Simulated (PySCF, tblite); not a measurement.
# C₇H₁₃Ga: geometry, infrared bands and NMR shifts

What infrared bands and NMR shifts should C₇H₁₃Ga (`C=[C]([GaH2])C1CCCC1`) show?

Computed with tblite 0.8.0 and PySCF 2.14.0, with density-fitted response routines of our own, on a single molecule in the gas phase. Atoms are numbered from 0 throughout.

**1. The molecule as given**

21 atoms, charge 0, multiplicity 1; geometry from: force field or distance geometry start.

Bonds of the start (Å): C0–C1 1.34, C1–Ga2 1.95, C1–C3 1.49, C3–C4 1.52, C4–C5 1.53, C5–C6 1.53, C6–C7 1.53, C7–C3 1.50, C0–H8 1.08, C0–H9 1.11, Ga2–H10 1.68, Ga2–H11 1.67, C3–H12 1.09, C4–H13 1.11, C4–H14 1.10, C5–H15 1.09, C5–H16 1.09, C6–H17 1.12, C6–H18 1.08, C7–H19 1.11, C7–H20 1.10.

**2. Geometry optimisation with GFN2-xTB**

Job settings and geometry (Å):

```
{"job": {"kind": "relax", "xc": "GFN2-xTB", "basis": "xTB"}, "charge": 0, "multiplicity": 1}
C      1.629400    -1.595800     0.691900
C      1.420800    -0.294100     0.434000
Ga     2.506300     1.208000     1.052800
C      0.281800     0.177500    -0.394700
C     -0.631100    -0.982600    -0.772900
C     -1.884300    -0.217100    -1.198900
C     -2.057100     0.647100     0.057200
C     -0.628700     1.096900     0.358100
H      2.449200    -1.966500     1.294600
H      0.942300    -2.371000     0.300800
H      3.465500     0.510000     2.243700
H      3.362700     2.157100    -0.017100
H      0.613100     0.652200    -1.314400
H     -0.202300    -1.603000    -1.584300
H     -0.916000    -1.530900     0.136200
H     -1.603800     0.418000    -2.032700
H     -2.740800    -0.879500    -1.360900
H     -2.354400    -0.038500     0.895200
H     -2.753000     1.453300    -0.149200
H     -0.511400     2.107100    -0.076800
H     -0.397200     1.068800     1.437300
```

Run with:

```
$ OMP_NUM_THREADS=1 python probes_run.py task.json out
```

The driver reads the jobs from task.json and runs them one after another.

The program printed:

```text
step      E/eV     max force
  0    -618.36306    1.837
  1    -618.55762    1.488
  2    -618.69806    1.144
  3    -618.81746    0.917
  4    -618.92528    0.908
  5    -619.01920    0.792
  6    -619.07218    0.544
  7    -619.10080    0.380
  8    -619.12400    0.334
  9    -619.14481    0.412
 10    -619.16399    0.368
 11    -619.18046    0.261
 12    -619.19208    0.200
 13    -619.19970    0.227
 14    -619.20632    0.248
 15    -619.21313    0.224
 16    -619.21948    0.178
 17    -619.22503    0.192
 18    -619.23018    0.164
 19    -619.23486    0.139
 20    -619.23836    0.127
 21    -619.24071    0.121
 22    -619.24268    0.115
 23    -619.24508    0.119
 24    -619.24842    0.143
 25    -619.25243    0.150
 26    -619.25625    0.146
 27    -619.25940    0.128
 28    -619.26206    0.122
 29    -619.26453    0.120
 30    -619.26696    0.112
 31    -619.26929    0.107
 32    -619.27155    0.114
 33    -619.27386    0.130
 34    -619.27616    0.105
 35    -619.27831    0.095
 36    -619.28025    0.101
 37    -619.28214    0.103
 38    -619.28413    0.106
 39    -619.28627    0.126
 40    -619.28848    0.119
 41    -619.29054    0.086
 42    -619.29229    0.085
 43    -619.29375    0.079
 44    -619.29499    0.084
 45    -619.29614    0.084
 46    -619.29731    0.087
 47    -619.29859    0.094
 48    -619.30006    0.126
 49    -619.30156    0.109
 50    -619.30275    0.065
 51    -619.30355    0.055
 52    -619.30423    0.072
 53    -619.30496    0.102
 54    -619.30580    0.087
 55    -619.30660    0.065
 56    -619.30718    0.055
 57    -619.30749    0.053
 58    -619.30825    0.052
 59    -619.30888    0.045
 60    -619.30943    0.046
 61    -619.30982    0.045
 62    -619.31026    0.040
 63    -619.31087    0.053
 64    -619.31170    0.065
 65    -619.31259    0.059
 66    -619.31343    0.054
 67    -619.31428    0.055
 68    -619.31519    0.061
 69    -619.31613    0.075
 70    -619.31702    0.066
 71    -619.31775    0.065
 72    -619.31827    0.048
 73    -619.31858    0.035
 74    -619.31878    0.031
 75    -619.31897    0.031
 76    -619.31918    0.032
 77    -619.31940    0.040
 78    -619.31964    0.040
 79    -619.31988    0.029
 80    -619.32012    0.036
 81    -619.32047    0.047
 82    -619.32092    0.047
 83    -619.32143    0.052
 84    -619.32200    0.054
 85    -619.32278    0.066
 86    -619.32398    0.085
 87    -619.32571    0.098
 88    -619.32769    0.097
 89    -619.32959    0.122
 90    -619.33145    0.117
 91    -619.33317    0.202
 92    -619.33550    0.119
 93    -619.33860    0.098
 94    -619.34224    0.141
 95    -619.34411    0.105
 96    -619.34572    0.096
 97    -619.34660    0.131
 98    -619.34811    0.100
 99    -619.34929    0.105
100    -619.35126    0.083
101    -619.35236    0.094
102    -619.35336    0.081
103    -619.35429    0.072
104    -619.35517    0.066
105    -619.35607    0.076
106    -619.35693    0.116
107    -619.35795    0.089
108    -619.35905    0.063
109    -619.35991    0.043
110    -619.36028    0.050
111    -619.36056    0.039
112    -619.36074    0.038
113    -619.36095    0.039
114    -619.36116    0.032
115    -619.36142    0.066
116    -619.36157    0.041
117    -619.36174    0.033
118    -619.36192    0.026
119    -619.36210    0.030
120    -619.36232    0.028
121    -619.36248    0.053
122    -619.36277    0.042
123    -619.36303    0.036
124    -619.36351    0.081
125    -619.36381    0.056
126    -619.36426    0.044
127    -619.36393    0.220
128    -619.36524    0.046
129    -619.36568    0.036
130    -619.36600    0.201
131    -619.36694    0.056
132    -619.36743    0.056
133    -619.36812    0.149
134    -619.36886    0.044
135    -619.36935    0.047
136    -619.36879    0.255
137    -619.37128    0.069
138    -619.37190    0.040
139    -619.37155    0.179
140    -619.37282    0.040
141    -619.37319    0.041
142    -619.37442    0.164
143    -619.37542    0.063
144    -619.37619    0.049
145    -619.37780    0.052
146    -619.37869    0.110
147    -619.37929    0.074
148    -619.37978    0.054
149    -619.38061    0.071
150    -619.38130    0.096
151    -619.38210    0.084
152    -619.38346    0.103
153    -619.38498    0.083
154    -619.38623    0.171
155    -619.38756    0.111
156    -619.38920    0.121
157    -619.39084    0.104
158    -619.39386    0.103
159    -619.39525    0.115
160    -619.39732    0.205
161    -619.39884    0.132
162    -619.40103    0.080
163    -619.40279    0.078
164    -619.40457    0.084
165    -619.40614    0.116
166    -619.40782    0.087
167    -619.40882    0.104
168    -619.40992    0.086
169    -619.41107    0.094
170    -619.41240    0.100
171    -619.41361    0.092
172    -619.41494    0.083
173    -619.41590    0.147
174    -619.41725    0.075
175    -619.41863    0.075
176    -619.42020    0.092
177    -619.42160    0.136
178    -619.42329    0.172
179    -619.42489    0.189
180    -619.42666    0.254
181    -619.42923    0.113
182    -619.43127    0.133
183    -619.43322    0.141
184    -619.43502    0.163
185    -619.43757    0.148
186    -619.44079    0.104
187    -619.44278    0.150
188    -619.44413    0.241
189    -619.44596    0.146
190    -619.44783    0.102
191    -619.45062    0.171
192    -619.45280    0.090
193    -619.45434    0.071
194    -619.45556    0.081
195    -619.45663    0.107
196    -619.45792    0.063
197    -619.45939    0.066
198    -619.46027    0.077
199    -619.46112    0.067
200    -619.46195    0.062
201    -619.46269    0.055
202    -619.46339    0.058
203    -619.46411    0.075
204    -619.46490    0.079
205    -619.46593    0.061
206    -619.46691    0.049
207    -619.46791    0.060
208    -619.46906    0.061
209    -619.47021    0.068
210    -619.47101    0.041
211    -619.47139    0.041
212    -619.47161    0.037
213    -619.47182    0.031
214    -619.47199    0.025
215    -619.47209    0.019
216    -619.47214    0.014
217    -619.47218    0.013
218    -619.47221    0.013
219    -619.47224    0.016
220    -619.47226    0.017
221    -619.47229    0.018
222    -619.47232    0.016
223    -619.47234    0.011
224    -619.47236    0.011
225    -619.47238    0.010
226    -619.47241    0.011
227    -619.47246    0.013
228    -619.47251    0.015
229    -619.47256    0.015
230    -619.47261    0.016
231    -619.47266    0.016
232    -619.47271    0.016
233    -619.47277    0.014
234    -619.47282    0.016
235    -619.47287    0.015
236    -619.47292    0.014
237    -619.47297    0.018
238    -619.47303    0.015
239    -619.47311    0.022
240    -619.47318    0.023
241    -619.47325    0.027
242    -619.47334    0.040
243    -619.47343    0.026
244    -619.47363    0.036
245    -619.47377    0.028
246    -619.47402    0.056
247    -619.47421    0.031
248    -619.47435    0.027
249    -619.47446    0.026
250    -619.47453    0.019
251    -619.47459    0.013
252    -619.47463    0.013
253    -619.47465    0.013
254    -619.47469    0.011
255    -619.47472    0.008
```

Step by step: (not every step is listed)

| step | energy from step 0 (eV) | largest force (eV/Å) |
| --- | --- | --- |
| 0 | 0.0000 | 1.8371 |
| 1 | -0.1946 | 1.4883 |
| 2 | -0.3350 | 1.1438 |
| 3 | -0.4544 | 0.9167 |
| 4 | -0.5622 | 0.9079 |
| 5 | -0.6561 | 0.7920 |
| 6 | -0.7091 | 0.5440 |
| 7 | -0.7377 | 0.3804 |
| 8 | -0.7609 | 0.3338 |
| 32 | -0.9085 | 0.1138 |
| 56 | -0.9441 | 0.0553 |
| 80 | -0.9571 | 0.0363 |
| 104 | -0.9921 | 0.0665 |
| 128 | -1.0022 | 0.0461 |
| 152 | -1.0204 | 0.1030 |
| 176 | -1.0571 | 0.0915 |
| 200 | -1.0989 | 0.0619 |
| 224 | -1.1093 | 0.0114 |
| 248 | -1.1113 | 0.0270 |
| 250 | -1.1115 | 0.0187 |
| 251 | -1.1115 | 0.0132 |
| 252 | -1.1116 | 0.0131 |
| 253 | -1.1116 | 0.0131 |
| 254 | -1.1116 | 0.0110 |
| 255 | -1.1117 | 0.0084 |

Distances of close pairs at the start and the end, largest changes first:

| bond | before (Å) | after (Å) | change (Å) |
| --- | --- | --- | --- |
| Ga2–H10 | 1.681 | 1.582 | -0.099 |
| Ga2–H11 | 1.667 | 1.588 | -0.079 |
| C1–Ga2 | 1.954 | 2.016 | +0.063 |
| C3–C7 | 1.497 | 1.531 | +0.034 |
| C6–H17 | 1.123 | 1.089 | -0.034 |
| C0–H9 | 1.107 | 1.083 | -0.025 |
| C4–H13 | 1.108 | 1.090 | -0.018 |
| C7–H19 | 1.106 | 1.090 | -0.016 |

The final coordinates are the input of the step that follows.

**3. Vibrational analysis with GFN2-xTB**

Job settings and geometry (Å):

```
{"job": {"kind": "ir", "xc": "GFN2-xTB", "basis": "xTB"}, "charge": 0, "multiplicity": 1}
C      2.658047    -0.858454    -0.457027
C      1.544101    -0.421943     0.120030
Ga     1.645945    -0.040822     2.097543
C      0.251230    -0.194831    -0.600629
C     -0.894540    -0.999337     0.023242
C     -2.176677    -0.257473    -0.378304
C     -1.735419     1.166100    -0.767422
C     -0.249964     1.240093    -0.415143
H      3.560240    -0.994640     0.133364
H      2.737195    -1.097724    -1.510021
H      3.047617    -0.249136     2.800615
H      0.471393     0.442748     3.050199
H      0.343054    -0.428291    -1.667366
H     -0.893015    -2.040762    -0.297078
H     -0.767813    -0.975593     1.117127
H     -2.655105    -0.752159    -1.223783
H     -2.892068    -0.242936     0.442675
H     -2.312378     1.929716    -0.247888
H     -1.864778     1.320515    -1.839616
H      0.295548     1.959411    -1.025635
H     -0.121533     1.512459     0.644645
```

The program printed:

```text
mode    cm-1     km/mol
  1      36.1      0.04
  2      70.4      0.08
  3      94.3      0.71
  4     132.5      0.57
  5     172.8      0.72
  6     177.9      0.80
  7     238.7      8.84
  8     381.2     51.87
  9     387.3     95.63
 10     421.5      5.52
 11     474.3    161.69
 12     492.0     53.38
 13     584.7      1.02
 14     624.0      0.11
 15     707.8    437.25
 16     712.9      2.48
 17     804.1      6.68
 18     839.1      0.72
 19     898.5     28.40
 20     900.1      0.62
 21     958.4      0.35
 22     980.7      1.63
 23     996.8      1.25
 24    1015.1      1.49
 25    1021.3      0.36
 26    1110.3      0.09
 27    1115.2      0.49
 28    1144.0      1.26
 29    1179.1      0.75
 30    1186.9      6.66
 31    1199.9      3.16
 32    1221.0      0.38
 33    1256.1      1.91
 34    1261.7      0.16
 35    1298.3      0.88
 36    1303.5      0.57
 37    1314.4      0.03
 38    1323.1      0.14
 39    1398.1      1.93
 40    1456.6      0.16
 41    1466.6      6.10
 42    1486.2      0.33
 43    1507.3      5.99
 44    1523.6    371.01
 45    1586.9    710.68
 46    1656.0     32.02
 47    2846.3      1.47
 48    2853.6    116.62
 49    2915.4     83.13
 50    2978.4      2.36
 51    2979.3     28.50
 52    2992.9     26.16
 53    2997.0     43.24
 54    3002.7     62.86
 55    3007.4     54.48
 56    3015.1     51.97
 57    3035.1     80.16
```

The strongest bands and the atoms that carry them (share of the mass-weighted mode):

| cm⁻¹ | km/mol | atoms |
| --- | --- | --- |
| 387 | 95.6 | H10 38 %, H11 33 % |
| 474 | 161.7 | C1 35 %, H10 24 %, H11 22 % |
| 708 | 437.2 | H11 51 %, H10 46 % |
| 1524 | 371.0 | H11 70 %, H10 25 % |
| 1587 | 710.7 | H10 69 %, H11 26 % |
| 2854 | 116.6 | H14 55 %, H20 37 % |
| 2915 | 83.1 | H12 92 % |
| 3035 | 80.2 | H9 90 % |

**4. NMR shieldings: PBE0/pcSseg-1**

Same as in step 3 but for these lines:

```diff
@@ -1,2 +1,2 @@
-{"job": {"kind": "ir", "xc": "GFN2-xTB", "basis": "xTB"}, "charge": 0, "multiplicity": 1}
+{"job": {"kind": "nmr", "xc": "PBE0", "basis": "pcSseg-1"}, "charge": 0, "multiplicity": 1}
 C      2.658047    -0.858454    -0.457027
```

With the program's defaults for keys left out, this is: GIAO PBE0/pcSseg-1 NMR shielding, non-relativistic, gas phase.

The program printed:

```text
coarse grid: 75816 points
cycle   1  E = -2198.4410224380  dE =  2.816e-01  |g| = 1.022e+00  |ddm| = 4.190e+00
cycle   2  E = -2198.3708461626  dE =  7.018e-02  |g| = 1.209e+00  |ddm| = 1.319e+00
cycle   3  E = -2198.5504992094  dE = -1.797e-01  |g| = 9.049e-02  |ddm| = 8.584e-01
cycle   4  E = -2198.5515921400  dE = -1.093e-03  |g| = 4.923e-02  |ddm| = 1.322e-01
cycle   5  E = -2198.5521798730  dE = -5.877e-04  |g| = 1.132e-02  |ddm| = 5.544e-02
cycle   6  E = -2198.5522100782  dE = -3.021e-05  |g| = 3.863e-03  |ddm| = 1.368e-02
cycle   7  E = -2198.5522138642  dE = -3.786e-06  |g| = 5.923e-04  |ddm| = 4.045e-03
final grid: 161584 points
cycle   8  E = -2198.5521818685  dE = -1.466e-07  |g| = 7.342e-04  |ddm| = 3.830e-03
cycle   9  E = -2198.5521817087  dE =  1.598e-07  |g| = 1.073e-03  |ddm| = 1.776e-03
cycle  10  E = -2198.5521820023  dE = -2.937e-07  |g| = 1.124e-04  |ddm| = 1.072e-03
cycle  11  E = -2198.5521820054  dE = -3.057e-09  |g| = 2.843e-05  |ddm| = 1.348e-04
cycle  12  E = -2198.5521820056  dE = -2.019e-10  |g| = 5.756e-06  |ddm| = 3.246e-05
converged SCF energy = -2198.5521820056

GIAO shielding tensors (ppm)
atom      isotropic    diamagn.    paramagn.     s11        s22        s33       span
  0 C       49.606     252.093    -202.487    -62.500     66.615    144.702    207.202
  1 C        4.039     261.720    -257.681    -89.747    -31.924    133.786    223.533
  2 Ga    1176.512    2637.868   -1461.357   1047.391   1069.278   1412.866    365.475
  3 C      132.002     246.574    -114.571    113.043    129.240    153.724     40.681
  4 C      143.979     248.986    -105.007    115.735    146.534    169.667     53.932
  5 C      160.112     248.358     -88.246    128.605    174.309    177.421     48.816
  6 C      158.817     248.591     -89.775    129.150    171.094    176.206     47.055
  7 C      142.292     249.092    -106.800    116.189    144.113    166.574     50.385
  8 H       25.573      29.574      -4.001     22.488     22.981     31.252      8.764
  9 H       25.119      31.491      -6.372     21.643     24.238     29.476      7.834
 10 H       25.325      27.973      -2.648     20.006     21.346     34.623     14.617
 11 H       24.712      27.614      -2.902     20.051     21.834     32.251     12.200
 12 H       29.381      34.628      -5.247     26.260     27.505     34.379      8.118
 13 H       29.708      31.697      -1.989     25.397     28.105     35.622     10.225
 14 H       29.998      32.091      -2.093     25.221     29.750     35.021      9.799
 15 H       29.812      29.988      -0.176     24.566     27.651     37.220     12.654
 16 H       29.765      29.713       0.052     24.944     27.389     36.962     12.018
 17 H       29.774      29.573       0.201     25.097     27.144     37.081     11.984
 18 H       29.889      30.407      -0.517     24.766     27.685     37.217     12.452
 19 H       29.792      31.762      -1.970     25.580     28.131     35.666     10.086
 20 H       30.103      32.143      -2.039     25.376     29.877     35.057      9.681
```

It took 2 min on 1 thread of Arm Neoverse N1, shared host; peak memory 0.99 GiB.

Shifts follow as δ = σ(reference) − σ, with reference shieldings (ppm) from runs at the same level and on the same kind of geometry: ¹H TMS 31.72, ¹³C TMS 186.9. The references are single molecules in the gas phase. Atoms listed in one row are averaged.

| atoms | environment | σ (ppm) | δ (ppm) |
| --- | --- | --- | --- |
| C1 | fully substituted alkene carbon | 4.0 | 182.9 |
| C0 | terminal =CH2 carbon | 49.6 | 137.3 |
| C3 | allylic sp3 CH | 132.0 | 54.9 |
| C4, C7 | sp3 CH2 in a ring | 143.1 | 43.8 |
| C5, C6 | sp3 CH2 in a ring | 159.5 | 27.5 |
| H10, H11 | hydrogen on a Ga bonded to C | 25.02 | 6.70 |
| H9 | hydrogen on a terminal =CH2 carbon | 25.12 | 6.60 |
| H8 | hydrogen on a terminal =CH2 carbon | 25.57 | 6.14 |
| H12 | hydrogen on an allylic sp3 CH | 29.38 | 2.34 |
| H13, H19 | hydrogen on an sp3 CH2 in a ring | 29.75 | 1.97 |
| H16, H17 | hydrogen on an sp3 CH2 in a ring | 29.77 | 1.95 |
| H15, H18 | hydrogen on an sp3 CH2 in a ring | 29.85 | 1.87 |
| H14, H20 | hydrogen on an sp3 CH2 in a ring | 30.05 | 1.67 |
| Ga2 | Ga bonded to C, 2 H | 1177 | – |

The run also stored atomic charges by several schemes (e):

| atoms | Mulliken | IAO | Hirshfeld | ESP fit |
| --- | --- | --- | --- | --- |
| C0 | -0.08 | -0.29 | -0.10 | -0.41 |
| C1 | -0.55 | -0.23 | -0.10 | -0.42 |
| Ga2 | 0.47 | 0.45 | 0.41 | 0.70 |
| C3 | -0.27 | -0.11 | -0.03 | 0.52 |
| C4, C7 | -0.16 | -0.25 | -0.07 | -0.14 |
| C5, C6 | -0.22 | -0.27 | -0.07 | -0.14 |

Mayer bond orders: C0–C1 1.97, C1–Ga2 0.75, C1–C3 0.97, C3–C4 1.00, C4–C5 1.04, C5–C6 1.03, C6–C7 1.05, C7–C3 0.99.

Ring of atoms C3, C4, C5, C6, C7: NICS(0) -5.0, NICS(1) -3.6, NICS(1)zz -4.2 ppm (means of both faces).

Orbitals, density, ELF and potential are computed afterwards from the orbital file.

Frontier orbitals at PBE0/pcSseg-1, with the share of their density that lies nearest to each atom:

| orbital | energy (eV) | lies on |
| --- | --- | --- |
| HOMO | -7.50 | C0, C1 about 33 % each |
| LUMO | -1.59 | Ga2 45 %; H10, H11 about 12 % each; C0 10 % |

ELF in a plane through or near 9 of the atoms.

Ten even steps from '0' (0.00) to '9' (1.00):
```
0000000000000000000000000000
0000000000000000000000000000
0000000000000000000000000000
0000000032100000000000000000
0000000899800121000000000000
0000000999912999100000000000
0000354799606999100000000000
0002999682525998000000000000
0002999848457424012100000000
0000155135338354068620000000
0000000038873331179720000000
0004786211350000034310000000
0019999264411000001100000000
0019999346245000000000000000
0008999523899810000000000000
0001675138999940000000000000
0000000018999810000000000000
0000000002674000000000000000
0000000000000000000000000000
0000000000000000000000000000
```
The map spans 12.7 Å across and 10.9 Å up, centred on the molecule. Atoms in the plane (x, y in Å): C0 (-2.5, 1.3), C1 (-1.6, 0.4), Ga2 (-2.2, -1.5), C3 (-0.1, 0.7), H8 (-3.6, 1.0), H9 (-2.3, 2.4), H10 (-3.7, -1.8), H11 (-1.3, -2.8), H12 (0.1, 1.8).

On the surface of density 0.002 e/bohr³ the electrostatic potential runs from -0.53 V near C0 to 2.20 V near Ga2.

**5. Outcome**

```
                                                               quantity                                               value
                              strongest single infrared mode (GFN2-xTB)                               1587 cm⁻¹, 711 km/mol
                                           zero-point energy (GFN2-xTB)                                      106.8 kcal/mol
¹³C shifts against TMS (PBE0/pcSseg-1, means over atoms taken as alike)                  182.9, 137.3, 54.9, 43.8, 27.5 ppm
 ¹H shifts against TMS (PBE0/pcSseg-1, means over atoms taken as alike)  6.70, 6.60, 6.14, 2.34, 1.97, 1.95, 1.87, 1.67 ppm
                                       shieldings of Ga (PBE0/pcSseg-1)                                      Ga2 1176.5 ppm
                                  surface potential, least and greatest                                  -0.53 V and 2.20 V
```

Over 255 steps the energy fell by 1.112 eV; of the close pairs, Ga2–H10 changed most, 1.681 to 1.582 Å. No mode is imaginary among the 57: a minimum at this level. The strongest single mode, at 1587 cm⁻¹, moves mainly H10. Unscaled tight-binding wavenumbers are off by several per cent, some by more. Its intensities can rank the bands wrongly. At PBE0/pcSseg-1: The widest tensor belongs to Ga2: span 365 ppm, with a paramagnetic part of -1461 ppm. At PBE0/pcSseg-1, counted by nearest atom on the grid, the HOMO lies on C0, C1 about 33 % each, the LUMO on Ga2 45 %; H10, H11 about 12 % each. Spin-orbit coupling is left out, which matters for shieldings and couplings at and beside the heavy atoms.
